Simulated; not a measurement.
# Cu2Si: a closer look at a trial structure, part 2 of 3

The task, for Cu2Si: see whether it has a gap, which orbitals make up the states near it and how charge is shared, tighten the relaxation and compute its phonons.

DFT PBE, scalar-relativistic, plane waves, PAW. The steps go on from the part before.

## Step 5: Relaxing to 0.001 eV/Å, on the response runs' mesh and smearing

File input.yaml:

```yaml
crystal:
  lattice:
    - [3.8297051, -2.1875152, 0.0]
    - [3.8297051, 2.1875152, 0.0]
    - [-2.7381599, 0.0, 4.4330828]
  atoms:
    - { symbol: Si, position: [0.910796, 0.089204, 0.75] }
    - { symbol: Si, position: [0.089204, 0.910796, 0.25] }
    - { symbol: Cu, position: [0.424564, 0.242076, 0.249557] }
    - { symbol: Cu, position: [0.242076, 0.424564, 0.749557] }
    - { symbol: Cu, position: [0.757924, 0.575436, 0.250443] }
    - { symbol: Cu, position: [0.575436, 0.757924, 0.750443] }
basis:
  ecutwfc: 420
kpoints:
  mp_grid: { grid: [10, 10, 8] }
hamiltonian:
  xc: pbe
scf:
  occupations: { method: fermi_dirac, width: 0.15 }
output:
  forces: true
  stress: true
  eigenvalues: true
relax:
  adjacent_minimum: "off"
  f_tol: 0.001
  max_steps: 60
  cell: { stress_tol: 0.01 }
```

Run with:

```sh
$ dft run input.yaml --threads 4 --pin off --max-ram 8192MiB --backend cpu --events-out ev --progress --plain --runs-dir out
```

The program printed:

```text
Warning: RAYON_NUM_THREADS=4 ignored (pool sized by the plan → 4); use --threads N
band count auto-derived: 52 (N_el = 84.0; filled up to band 42; 51 by the electrons, moments and atoms)
Engine: dft, aarch64-unknown-linux-gnu
Pseudopotentials: kind: paw
Pseudopotential: Si, paw, valence charge 4, recommended cutoff 420 eV (normal), Si.paw
Pseudopotential: Cu, paw, valence charge 19, recommended cutoff 420 eV (normal), Cu.paw
Functional definition: PBE
  parameter kappa = 0.804
  parameter beta = 0.06672455060314922
  exchange = pbe_x(kappa = kappa, mu = beta*pi^2/3)
  correlation = pbe_c(beta = beta)
Crystal: 6 atoms, lattice volume = 74.277 Å³
Basis set: ecut = 420 eV, 1473 PW (Γ), exchange–correlation on 60×60×72 points (8 copies of the dense FFT grid, shifted against one another)
Bands: 52, of which v1, the nominal top of the filled ones, is band 42 counted from 1 (41 counted from 0)
Symmetry: 4 space group operations
Space group: C2/c (ITA 15), of the structure as read, at distance tolerance 4.2e-5 Å
k-points: 227 of 800
Non-local potential: Si, projectors of the file, l = 0: 2, l = 1: 2, l = 2: 2
Non-local potential: Cu, projectors of the file, l = 0: 3, l = 1: 2, l = 2: 3, l = 3: 1
PAW form: soft (Blöchl's): semilocal exchange-correlation on the pseudo side does not see the compensation charge
PAW one-centre angular grid: Si, 110 points (default); XC on 64 Gauss nodes
PAW one-centre angular grid: Cu, 590 points (default); XC on 64 Gauss nodes
Initial density: superposition of atomic densities (neutral atoms: chi_scale 0, normalization atom), corrected by the library's trained network
Initial wavefunctions: pseudopotential atomic-orbital guess
Functional: x = pbe(κ = 0.804, μ = 0.2195149727645171), c = pbe(β = 0.06672455060314922)
SCF iter   1: F=—  HF=-27772.360030 eV  |F-HF|=—  |Δ(HF+E_count)|=         —  Δρ=2.78e-3  dr2=3.28e-3  ethr=1.77e-3  ⟨swp⟩=6.3  Hψ=43185  notcnv=0  defer=77
preconditioner: auto → Kerker (q_TF=auto, 2.785 Å⁻¹)  [metal: Δε(μ)=0.007 eV  Ē_g=9.006 eV  σ=0.150 eV  W_gap=0.01  n_scr=20 (ndim 8)  ℏωp=31.1 eV  f_vac=0.000  D(μ)=1.59/eV (n_scr^D=14)]
SCF iter   2: F=—  HF=-27772.360462 eV  |F-HF|=—  |Δ(HF+E_count)|=   4.33e-4  Δρ=1.31e-3  dr2=8.56e-4  ethr=3.90e-6  ⟨swp⟩=2.6  Hψ=22382  notcnv=0  defer=78
SCF iter   3: F=—  HF=-27772.360493 eV  |F-HF|=—  |Δ(HF+E_count)|=   3.11e-5  Δρ=5.91e-4  dr2=2.10e-4  ethr=1.02e-6  ⟨swp⟩=2.0  Hψ=17451  notcnv=0  defer=78
SCF iter   4: F=—  HF=-27772.360473 eV  |F-HF|=—  |Δ(HF+E_count)|=   2.03e-5  Δρ=1.97e-4  dr2=1.43e-5  ethr=2.50e-7  ⟨swp⟩=2.0  Hψ=16088  notcnv=0  defer=78
SCF iter   5: F=—  HF=-27772.360469 eV  |F-HF|=—  |Δ(HF+E_count)|=   3.73e-6  Δρ=7.41e-5  dr2=3.75e-6  ethr=1.71e-8  ⟨swp⟩=2.0  Hψ=16930  notcnv=0  defer=78
SCF iter   6: F=—  HF=-27772.360468 eV  |F-HF|=—  |Δ(HF+E_count)|=   1.10e-6  Δρ=1.60e-5  dr2=2.21e-7  ethr=4.47e-9  ⟨swp⟩=2.0  Hψ=16579  notcnv=0  defer=78
SCF iter   7: F=-27772.360468 eV  HF=-27772.360468 eV  |F-HF|=2.69e-8  |Δ(HF+E_count)|=   1.95e-8  Δρ=8.53e-6  dr2=4.47e-8  ethr=1.19e-10  ⟨swp⟩=7.5  Hψ=46263  notcnv=0
SCF 1 converged in 7 iterations: F = -27772.360468 eV  dr2 = 4.47e-8
relax step   1: F+E_penalty+E_count = -27772.36046823 eV  Δ(F+E_penalty+E_count) = +0.000e0 eV  max|allowed force component| = 1.188e-2 eV/Å  Δτ_max = 0.0000 Å  P = +0.110 GPa  Ω = 74.277 Å³  (7 SCF iters, dr2 threshold 1.00e-7 eV, accepted)
Crystal: 6 atoms, lattice volume = 74.296 Å³
Initial density: handed on by an earlier stage of this run
Initial wavefunctions: those handed on with the density
iter 1 solved again at ethr=2.10e-8 eV; its pass at ethr=3.10e-3 eV (dr2=1.76e-5 eV) is discarded
SCF iter   1: F=—  HF=-27772.360620 eV  |F-HF|=—  |Δ(HF+E_count)|=         —  Δρ=1.89e-4  dr2=1.76e-5  ethr=2.10e-8  ⟨swp⟩=2.0  Hψ=46998  notcnv=0
preconditioner: auto → Kerker (q_TF=auto, 2.785 Å⁻¹)  [metal: Δε(μ)=0.020 eV  Ē_g=9.021 eV  σ=0.150 eV  W_gap=0.03  n_scr=20 (ndim 8)  ℏωp=31.1 eV  f_vac=0.000  D(μ)=1.59/eV (n_scr^D=14)]
SCF iter   2: F=—  HF=-27772.360611 eV  |F-HF|=—  |Δ(HF+E_count)|=   8.88e-6  Δρ=7.65e-5  dr2=3.33e-6  ethr=2.09e-8  ⟨swp⟩=2.3  Hψ=17002  notcnv=0
SCF iter   3: F=—  HF=-27772.360610 eV  |F-HF|=—  |Δ(HF+E_count)|=   8.73e-7  Δρ=4.42e-5  dr2=1.24e-6  ethr=3.97e-9  ⟨swp⟩=2.1  Hψ=18648  notcnv=0
iter 4 did not close the SCF: its close was put off for the readings that it lacked (scf_convergence_deferred on its scf_iter line)
SCF iter   4: F=-27772.360610 eV  HF=-27772.360610 eV  |F-HF|=1.73e-8  |Δ(HF+E_count)|=   2.35e-7  Δρ=1.05e-5  dr2=6.05e-8  ethr=1.47e-9  ⟨swp⟩=2.7  Hψ=17926  notcnv=0
iter 5 did not close the SCF: its close was put off for the readings that it lacked (scf_convergence_deferred on its scf_iter line)
SCF iter   5: F=-27772.360610 eV  HF=-27772.360610 eV  |F-HF|=1.82e-11  |Δ(HF+E_count)|=   1.19e-8  Δρ=1.55e-6  dr2=1.62e-9  ethr=7.20e-11  ⟨swp⟩=2.4  Hψ=17619  notcnv=0
SCF iter   6: F=-27772.360610 eV  HF=-27772.360610 eV  |F-HF|=1.02e-10  |Δ(HF+E_count)|=   1.69e-9  Δρ=5.17e-7  dr2=2.01e-10  ethr=1.93e-12  ⟨swp⟩=1.1  Hψ=30241  notcnv=0
SCF 2 converged in 6 iterations: F = -27772.360610 eV  dr2 = 2.01e-10
relax step   2: F+E_penalty+E_count = -27772.36061002 eV  Δ(F+E_penalty+E_count) = -1.418e-4 eV  max|allowed force component| = 9.288e-3 eV/Å  Δτ_max = 0.0004 Å  P = +0.055 GPa  Ω = 74.296 Å³  energy of the carried Pulay correction = -1.092e-5 eV  (6 SCF iters, dr2 threshold 2.04e-7 eV, accepted)
Crystal: 6 atoms, lattice volume = 74.244 Å³
Basis set: ecut = 420 eV, 1471 PW (Γ), exchange–correlation on 60×60×72 points (8 copies of the dense FFT grid, shifted against one another)
iter 1 solved again at ethr=2.39e-7 eV; its pass at ethr=3.10e-3 eV (dr2=2.00e-4 eV) is discarded
SCF iter   1: F=—  HF=-27772.361030 eV  |F-HF|=—  |Δ(HF+E_count)|=         —  Δρ=6.41e-4  dr2=1.85e-4  ethr=2.39e-7  ⟨swp⟩=2.1  Hψ=49065  notcnv=0
preconditioner: auto → Kerker (q_TF=auto, 2.785 Å⁻¹)  [metal: Δε(μ)=0.006 eV  Ē_g=9.017 eV  σ=0.150 eV  W_gap=0.01  n_scr=20 (ndim 8)  ℏωp=31.1 eV  f_vac=0.000  D(μ)=1.60/eV (n_scr^D=14)]
SCF iter   2: F=—  HF=-27772.360994 eV  |F-HF|=—  |Δ(HF+E_count)|=   3.60e-5  Δρ=3.82e-4  dr2=7.38e-5  ethr=2.20e-7  ⟨swp⟩=1.0  Hψ=11804  notcnv=0
SCF iter   3: F=—  HF=-27772.360967 eV  |F-HF|=—  |Δ(HF+E_count)|=   2.69e-5  Δρ=1.22e-4  dr2=7.41e-6  ethr=8.78e-8  ⟨swp⟩=2.6  Hψ=20385  notcnv=0
SCF iter   4: F=—  HF=-27772.360965 eV  |F-HF|=—  |Δ(HF+E_count)|=   2.30e-6  Δρ=3.85e-5  dr2=7.01e-7  ethr=8.83e-9  ⟨swp⟩=2.0  Hψ=16876  notcnv=0
iter 5 did not close the SCF: its close was put off for the readings that it lacked (scf_convergence_deferred on its scf_iter line)
SCF iter   5: F=-27772.360965 eV  HF=-27772.360965 eV  |F-HF|=2.78e-8  |Δ(HF+E_count)|=   2.35e-7  Δρ=7.70e-6  dr2=3.23e-8  ethr=8.34e-10  ⟨swp⟩=2.6  Hψ=16861  notcnv=0
SCF iter   6: F=-27772.360965 eV  HF=-27772.360965 eV  |F-HF|=6.40e-10  |Δ(HF+E_count)|=   6.74e-9  Δρ=1.42e-6  dr2=1.24e-9  ethr=3.84e-11  ⟨swp⟩=2.1  Hψ=36096  notcnv=0
SCF 3 converged in 6 iterations: F = -27772.360965 eV  dr2 = 1.24e-9
relax step   3: F+E_penalty+E_count = -27772.36096468 eV  Δ(F+E_penalty+E_count) = -3.547e-4 eV  max|allowed force component| = 3.517e-3 eV/Å  Δτ_max = 0.0019 Å  P = +0.053 GPa  Ω = 74.244 Å³  energy of the carried Pulay correction = +1.830e-5 eV  (6 SCF iters, dr2 threshold 9.21e-8 eV, accepted)
[... 12 lines left out ...]
relax step   4: F+E_penalty+E_count = -27772.36108307 eV  Δ(F+E_penalty+E_count) = -1.184e-4 eV  max|allowed force component| = 1.581e-3 eV/Å  Δτ_max = 0.0026 Å  P = +0.029 GPa  Ω = 74.243 Å³  energy of the carried Pulay correction = +1.907e-5 eV  (6 SCF iters, dr2 threshold 4.95e-8 eV, accepted)
[... 11 lines left out ...]
relax step   5: F+E_penalty+E_count = -27772.36101735 eV  Δ(F+E_penalty+E_count) = +6.572e-5 eV  max|allowed force component| = 6.593e-3 eV/Å  Δτ_max = 0.0016 Å  P = -0.076 GPa  Ω = 74.299 Å³  energy of the carried Pulay correction = -1.265e-5 eV  (6 SCF iters, dr2 threshold 1.05e-8 eV, rejected (line search))
[... 13 lines left out ...]
relax step   6: F+E_penalty+E_count = -27772.36108895 eV  Δ(F+E_penalty+E_count) = -5.878e-6 eV  max|allowed force component| = 5.064e-4 eV/Å  Δτ_max = 0.0001 Å  P = +0.003 GPa  Ω = 74.254 Å³  energy of the carried Pulay correction = +1.304e-5 eV  (9 SCF iters, accepted)
Initial wavefunctions: pseudopotential atomic-orbital guess (no wavefunctions were taken with the density)
iter 1 solved again at ethr=2.03e-7 eV; its pass at ethr=3.10e-3 eV (dr2=1.71e-4 eV) is discarded
SCF iter   1: F=—  HF=-27772.361104 eV  |F-HF|=—  |Δ(HF+E_count)|=         —  Δρ=6.70e-5  dr2=8.03e-8  ethr=2.03e-7  ⟨swp⟩=3.0  Hψ=69101  notcnv=0
eigensolver tolerance schedule: the retry pair's looser diagonalisation over-reported the residual by 2125.89 of it (diagonalisation noise at 0.16 of the residual, at the tolerance the schedule requests for it); recorded, not acted on — ethr = c·dr2/N_el stays at c = 1.0e-1
preconditioner: auto → Kerker (q_TF=auto, 2.785 Å⁻¹)  [metal: Δε(μ)=0.003 eV  Ē_g=9.015 eV  σ=0.150 eV  W_gap=0.01  n_scr=20 (ndim 8)  ℏωp=31.1 eV  f_vac=0.000  D(μ)=1.61/eV (n_scr^D=14)]
SCF iter   2: F=—  HF=-27772.361102 eV  |F-HF|=—  |Δ(HF+E_count)|=   2.60e-6  Δρ=3.42e-5  dr2=2.14e-8  ethr=9.56e-11  ⟨swp⟩=2.1  Hψ=21582  notcnv=0
SCF iter   3: F=—  HF=-27772.361104 eV  |F-HF|=—  |Δ(HF+E_count)|=   1.90e-6  Δρ=1.33e-6  dr2=6.32e-10  ethr=2.54e-11  ⟨swp⟩=2.0  Hψ=17752  notcnv=0
SCF iter   4: F=—  HF=-27772.361104 eV  |F-HF|=—  |Δ(HF+E_count)|=  1.27e-10  Δρ=2.94e-7  dr2=1.62e-11  ethr=1.00e-12  ⟨swp⟩=2.0  Hψ=16443  notcnv=0
SCF iter   5: F=—  HF=-27772.361104 eV  |F-HF|=—  |Δ(HF+E_count)|=  2.91e-11  Δρ=1.01e-7  dr2=2.81e-12  ethr=1.00e-12  ⟨swp⟩=1.0  Hψ=11804  notcnv=0
iter 6 did not close the SCF: its close was put off for the readings that it lacked (scf_convergence_deferred on its scf_iter line)
SCF iter   6: F=-27772.361104 eV  HF=-27772.361104 eV  |F-HF|=1.09e-11  |Δ(HF+E_count)|=  1.46e-11  Δρ=1.35e-8  dr2=7.40e-14  ethr=1.00e-12  ⟨swp⟩=1.0  Hψ=11804  notcnv=0
iter 7 did not close the SCF: its close was put off for the readings that it lacked (scf_convergence_deferred on its scf_iter line)
SCF iter   7: F=-27772.361104 eV  HF=-27772.361104 eV  |F-HF|=3.64e-12  |Δ(HF+E_count)|=  3.64e-12  Δρ=5.11e-9  dr2=1.63e-14  ethr=1.00e-12  ⟨swp⟩=1.0  Hψ=11804  notcnv=0
iter 8 did not close the SCF: its close was put off for the readings that it lacked (scf_convergence_deferred on its scf_iter line)
SCF iter   8: F=-27772.361104 eV  HF=-27772.361104 eV  |F-HF|=3.64e-12  |Δ(HF+E_count)|=    0.00e0  Δρ=1.14e-9  dr2=8.74e-16  ethr=1.00e-12  ⟨swp⟩=1.0  Hψ=11804  notcnv=0
iter 9 did not close the SCF: its close was put off for the readings that it lacked (scf_convergence_deferred on its scf_iter line)
SCF iter   9: F=-27772.361104 eV  HF=-27772.361104 eV  |F-HF|=0.00e0  |Δ(HF+E_count)|=  1.09e-11  Δρ=3.27e-10  dr2=6.89e-17  ethr=1.00e-12  ⟨swp⟩=1.0  Hψ=11804  notcnv=0
SCF iter  10: F=-27772.361104 eV  HF=-27772.361104 eV  |F-HF|=3.64e-12  |Δ(HF+E_count)|=  1.09e-11  Δρ=6.38e-11  dr2=3.18e-18  ethr=1.00e-12  ⟨swp⟩=1.2  Hψ=24698  notcnv=0
SCF 7 converged in 10 iterations: F = -27772.361104 eV  dr2 = 3.18e-18
relax step   7: F+E_penalty+E_count = -27772.36110370 eV  Δ(F+E_penalty+E_count) = -1.475e-5 eV  max|allowed force component| = 5.090e-4 eV/Å  Δτ_max = 0.0000 Å  P = +0.002 GPa  Ω = 74.254 Å³  stress off target by 9.03e-3 GPa  SCF on the basis re-selected at this cell (its energy is not comparable with the rows above)  (10 SCF iters)
basis re-selected at this cell: Δ(F+E_penalty+E_count) = -1.475e-5 eV, ΔP = -0.001 GPa vs the last step (what re-selecting the basis moved, of the pressure what is left beyond the Pulay correction that the steps carried, after the strain that the cell walked since its last selection, with what the two solves' SCF thresholds leave and, on support functions, any second-order correction that the steps lacked; it is no measure of the basis error at this ecutwfc). This SCF's stress stands 9.03e-3 GPa from its target on what of the cell is left free (relax.cell.stress_tol is 1.00e-2 GPa) and its largest allowed force component is 5.09e-4 eV/Å (relax.f_tol is 1.00e-3 eV/Å): within both
SCF converged after 10 iterations
Free energy (F): -27772.361104 eV
Harris-Foulkes:  -27772.361104 eV  (|F-HF|=3.64e-12)
Internal energy: -27772.242328 eV  (E = F + TS)
E sigma→0 (E₀):  -27772.301716 eV
Entropy (-TS):   -0.118776 eV (-19.796 meV/atom)
Fermi energy:    15.377491 eV
--- Per-component energies (eV) ---
  E_band       = -1529.635796
  E_kinetic    = 1281.999633
  E_local      = -19184.686721  (includes V_loc(G=0)·N_el)
  E_nonlocal   = 1607.982626
  E_hartree    = 8566.728969
  E_xc         = -471.151628
  E_vxc        = -559.360709  (∫ρ·V_xc dr)
  E_paw        = -7674.897361  (= ΣΔE_a)
  E_vpaw       = -1809.029699  (= ΣTr[D̂ρ^β])
  E_aug_tail   = 0.001136  (compensation charges beyond the density's cutoff)
  E_ewald      = -11898.218982
  E_smearing   = -0.118776  (= −TS)
  E_closure    = 0.000000  (closes the sum)
  Σ components = -27772.361104   (vs F -27772.361104, Δ=0.00e0)
--- Forces (eV/Å), atoms counted from 1 ---
  atom   1  Si    -0.00000000    -0.00050896     0.00000000
  atom   2  Si     0.00000000     0.00050896    -0.00000000
  atom   3  Cu     0.00032809     0.00017840     0.00015703
  atom   4  Cu     0.00032809    -0.00017840     0.00015703
  atom   5  Cu    -0.00032809     0.00017840    -0.00015703
  atom   6  Cu    -0.00032809    -0.00017840    -0.00015703
  max |Σ_I F_I| component: 0.00e0 eV/Å
--- Stress (GPa, compression-positive) ---
        0.008575       0.000000      -0.002606
        0.000000       0.003306      -0.000000
       -0.002606      -0.000000      -0.005853
  P = ⅓ Tr σ = 0.0020 GPa (0.020 kbar)
--- Band table (eV; the first three rows and the last of 227) ---
  k-point 0: bands = ["-98.0074", "-98.0023", "-97.9983", "-97.9969", "-55.4282", "-55.4267", "-55.4089", "-55.4068", "-55.3860", "-55.3786", "-55.3689", "-55.3564", "-55.3542", "-55.3304", "-55.3123", "-55.3074", "2.8328", "8.0300", "9.6641", "10.2339", "10.3975", "10.4103", "10.4725", "10.7696", "10.8907", "11.2604", "11.3857", "11.5043", "11.5371", "11.5754", "11.6591", "11.8928", "11.9512", "11.9699", "12.1739", "12.4196", "12.6155", "12.7854", "13.8905", "15.3792", "15.4025", "15.5870", "15.6110", "15.9095", "16.4711", "17.7434", "17.8437", "18.2969", "18.4128", "20.0424", "20.4083", "24.8461"]
  k-point 1: bands = ["-98.0072", "-98.0025", "-97.9983", "-97.9970", "-55.4282", "-55.4268", "-55.4088", "-55.4069", "-55.3856", "-55.3787", "-55.3678", "-55.3567", "-55.3529", "-55.3301", "-55.3131", "-55.3092", "2.9498", "7.5609", "9.7938", "10.1197", "10.1579", "10.5597", "10.6033", "10.8241", "10.9840", "11.1971", "11.3882", "11.4743", "11.4895", "11.6502", "11.6691", "11.8067", "11.8935", "12.1127", "12.1146", "12.4582", "12.6147", "12.7659", "14.1784", "15.1480", "15.2596", "15.6474", "15.7639", "16.0949", "16.6171", "17.1640", "17.9968", "18.4368", "19.0154", "20.5118", "20.7689", "23.3955"]
  k-point 2: bands = ["-98.0066", "-98.0030", "-97.9981", "-97.9971", "-55.4282", "-55.4272", "-55.4085", "-55.4072", "-55.3844", "-55.3789", "-55.3653", "-55.3575", "-55.3488", "-55.3293", "-55.3155", "-55.3142", "3.2977", "6.6014", "9.9005", "9.9388", "10.0828", "10.5857", "10.6751", "10.9041", "11.1138", "11.1619", "11.3212", "11.4974", "11.5568", "11.6475", "11.7092", "11.7129", "11.8149", "12.0795", "12.2678", "12.4946", "12.6144", "12.7143", "14.6172", "14.8215", "15.2984", "15.4248", "15.8841", "16.5359", "16.5608", "17.3710", "18.3555", "18.9999", "19.7498", "21.2823", "21.5673", "22.2014"]
  k-point 226: bands = ["-98.0033", "-98.0033", "-97.9991", "-97.9991", "-55.4310", "-55.4310", "-55.3944", "-55.3944", "-55.3877", "-55.3877", "-55.3653", "-55.3653", "-55.3431", "-55.3431", "-55.3110", "-55.3110", "5.2224", "5.2224", "9.4507", "9.4507", "10.2679", "10.2679", "10.6442", "10.6442", "11.1541", "11.1541", "11.2354", "11.2354", "11.7572", "11.7572", "12.1432", "12.1432", "12.1948", "12.1948", "12.3411", "12.3411", "12.5955", "12.5955", "12.8387", "12.8387", "13.9033", "13.9033", "16.2307", "16.2307", "16.8458", "16.8458", "22.0002", "22.0002", "22.2423", "22.2423", "25.0757", "25.0757"]
--- Relaxed structure (6 steps of the walk, 5 accepted, 1 SCFs on fresh bases) ---
  F+E_penalty+E_count = -27772.36110370 eV   max|allowed force component| = 5.090e-4 eV/Å   (the final SCF, on the basis selected at the relaxed cell)
  cell:  # Å, volume = 74.2535 Å³
    - [3.8412352791748354, -2.193804289480806, -0.0010219421365698688]
    - [3.8412352791748354, 2.193804289480806, -0.0010219421365698662]
    - [-2.7475866906854165, 3.703964592878177e-18, 4.40646416647644]
  atoms:
    - { symbol: Si, position: [0.9104577345956708, 0.08954226540432905, 0.75] }
    - { symbol: Si, position: [0.0895422654043291, 0.910457734595671, 0.24999999999999997] }
    - { symbol: Cu, position: [0.4237108005090804, 0.2425241072427078, 0.2487978346493006] }
    - { symbol: Cu, position: [0.24252410724270784, 0.4237108005090804, 0.7487978346493005] }
    - { symbol: Cu, position: [0.7574758927572922, 0.5762891994909196, 0.2512021653506994] }
    - { symbol: Cu, position: [0.5762891994909196, 0.7574758927572923, 0.7512021653506994] }
```

Run time: 68 s. Hardware: 4 threads of Arm Neoverse V2, shared host; peak memory 0.89 GiB.

The steps of the relaxation:

| step | E - E(step 1) (eV/cell) | largest force component (eV/Å) | pressure (GPa) | volume (Å³) |
| --- | --- | --- | --- | --- |
| 1 | 0.0000 | 0.0119 | 0.11 | 74.28 |
| 2 | -0.0001 | 0.0093 | 0.05 | 74.30 |
| 3 | -0.0005 | 0.0035 | 0.05 | 74.24 |
| 4 | -0.0006 | 0.0016 | 0.03 | 74.24 |
| 5 | -0.0005 | 0.0066 | -0.08 | 74.30 |
| 6 | -0.0006 | 0.0005 | 0.00 | 74.25 |
| 7 | -0.0006 | 0.0005 | 0.00 | 74.25 |

Step 1 is the start. Step 7 repeats the geometry before it on a plane-wave basis chosen anew for that cell, so its energy need not be comparable with the rows above. Step 5 was tried and not accepted.

Lengths and angles in the start's conventional setting:

|  | before | after | change |
| --- | --- | --- | --- |
| a (Å) | 7.659 | 7.682 | +0.3 % |
| b (Å) | 4.375 | 4.388 | +0.3 % |
| c (Å) | 5.211 | 5.193 | -0.3 % |
| β (°) | 121.70 | 121.96 | +0.2 % |
| volume (Å³/atom) | 12.38 | 12.38 | 0.0 % |
| shortest distance (Å) | 2.524 | 2.535 | +0.4 % |
| space group (0.01 Å) | C2/c | C2/c | same |

Forces and stress were held to the start's 4 operations: a distortion of lower symmetry was not tested.

## Step 6: Variant: ecutrho_ratio 6, hubbard.sites [{species: Cu, l: d, u_eff: 6.0}], hubbard.double_counting fll

File input.yaml:

```yaml
crystal:
  lattice:
    - [3.8412352792, -2.1938042895, -0.0010219421]
    - [3.8412352792, 2.1938042895, -0.0010219421]
    - [-2.7475866907, 0.0, 4.4064641665]
  atoms:
    - { symbol: Si, position: [0.9104577346, 0.0895422654, 0.75] }
    - { symbol: Si, position: [0.0895422654, 0.9104577346, 0.25] }
    - { symbol: Cu, position: [0.4237108005, 0.2425241072, 0.2487978346] }
    - { symbol: Cu, position: [0.2425241072, 0.4237108005, 0.7487978346] }
    - { symbol: Cu, position: [0.7574758928, 0.5762891995, 0.2512021654] }
    - { symbol: Cu, position: [0.5762891995, 0.7574758928, 0.7512021654] }
basis:
  ecutwfc: 420
  ecutrho_ratio: 6
kpoints:
  mp_grid: { grid: [10, 10, 8] }
hamiltonian:
  xc: pbe
  hubbard: { sites: [{ species: Cu, l: d, u_eff: 6.0 }], double_counting: fll }
scf:
  occupations: { method: fermi_dirac, width: 0.15 }
output:
  forces: true
  eigenvalues: true
  stress: true
```

Run with:

```sh
$ dft run input.yaml --threads 4 --pin off --max-ram 8192MiB --backend cpu --events-out ev --progress --plain --runs-dir out
```

The program printed, cut to the lines that bear on the results:

```text
Warning: RAYON_NUM_THREADS=4 ignored (pool sized by the plan → 4); use --threads N
Si: projections on atomic orbitals take those of the free atom [Ne] 3s2 3p2, of charge +0.00 (hamiltonian.pseudopotentials.projection_atoms); the dataset's partial waves leave at most 6.1e-8 of an orbital's norm unspanned inside its sphere
[...]
  atom   3  Cu     0.04561603     0.03432788    -0.00233585
  atom   4  Cu     0.04561603    -0.03432788    -0.00233585
  atom   5  Cu    -0.04561603     0.03432788     0.00233585
  atom   6  Cu    -0.04561603    -0.03432788     0.00233585
[...]
--- Stress (GPa, compression-positive) ---
        3.472214       0.000000       1.381398
        0.000000       3.995897      -0.000000
        1.381398      -0.000000       2.757466
  P = ⅓ Tr σ = 3.4085 GPa (34.085 kbar)
--- Band table (eV; the first three rows and the last of 227) ---
[...]
Occupation matrices written to <dir>
```

Wall time 15 s (4 threads of Arm Neoverse V2, shared host); peak memory 1.4 GiB.

```
    run     ending                                          energy change  pressure (GPa)  gap (eV)  force (eV/Å)  cycles  time
 step 5  converged                                                      0             0.0      0.00          0.00      50  68 s
variant  converged  +438.7 meV/atom (U changed: no physical gain or loss)             3.4      0.00          0.12       9  15 s
```

Changing the numerical grids and Hubbard U moves the energy by +438.7 meV/atom, and the pressure goes from 0.0 to 3.4 GPa and the largest force goes from 0.00 to 0.12 eV/Å. The U term adds an energy of its own, so the shift says nothing about which run is better.

(Continued in part 3 of 3.)
